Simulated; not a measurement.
# NaHF2: the cost of one run

Computed with an electronic-structure code (DFT PBEsol+D3(BJ), scalar-relativistic, plane waves, PAW, unless a step's input says otherwise).

## (1) The system as given

Symmetry: R-3m, No. 166, trigonal system. Conventional cell: a = 3.457 Å, b = 3.457 Å, c = 13.917 Å, α = 90.00°, β = 90.00°, γ = 120.00°. Na (site symmetry -3m) is surrounded by 6 F at 2.26 Å. H (site symmetry -3m) has 2 F at 1.25 Å as nearest neighbours. F (site symmetry 3m) has 1 H at 1.25 Å as nearest neighbours.

Coordinates:

```
CELL_PARAMETERS angstrom
1.72845 0.99792 4.63887
-1.72845 0.99792 4.63887
0.00000 -1.99584 4.63887
ATOMIC_POSITIONS crystal
Na 0.00000 0.00000 0.00000
H 0.50000 0.50000 0.50000
F 0.41000 0.41000 0.41000
F 0.59000 0.59000 0.59000
```

Source of the structure: the Crystallography Open Database.

## (6) Setting up the map

The energy is mapped over two homogeneous strains (x along [1 0 0], y along [1 2 0], z along [0 0 1] of the conventional cell).

First coordinate, engineering shear strain xy: 7 values from −14.0 %. Second coordinate, normal strain along z: 7 values from −11.0 %.

Nothing else is relaxed (fractional coordinates fixed). Energies count from the relaxed crystal. Points are written as (first, second).

(The set-up runs are not shown.)

## (7) The run at (−4.7 %, −3.7 %)

Contents of input.yaml:

```yaml
crystal:
  lattice:
    - [1.6907786525, 0.9494920533, 4.4014664594]
    - [-1.7369888273, 1.0295304239, 4.4014664594]
    - [0.0462101748, -1.9790224772, 4.4014664594]
  atoms:
    - { symbol: Na, position: [0.0, 0.0, 0.0] }
    - { symbol: H, position: [0.5, 0.5, 0.5] }
    - { symbol: F, position: [0.4168825606, 0.4168825606, 0.4168825606] }
    - { symbol: F, position: [0.5831174394, 0.5831174394, 0.5831174394] }
basis:
  ecutwfc: 520.0
kpoints:
  mp_grid: { grid: [9, 9, 9] }
hamiltonian:
  xc: pbesol
  pseudopotentials: { kind: paw }
  dispersion: d3bj
scf:
  occupations: { method: gaussian, width: 0.05 }
output:
  forces: true
  stress: true
  eigenvalues: true
```

The run is started by

```bash
> dft run input.yaml --threads 1 --pin off --max-ram 2048MiB --backend cpu --events-out ev --progress --plain --runs-dir out
```

**Question.** How long does this run take on 1 thread of Arm Neoverse N1, shared host, and how much memory does it need?

About 29 s, with a peak of 0.52 GiB.
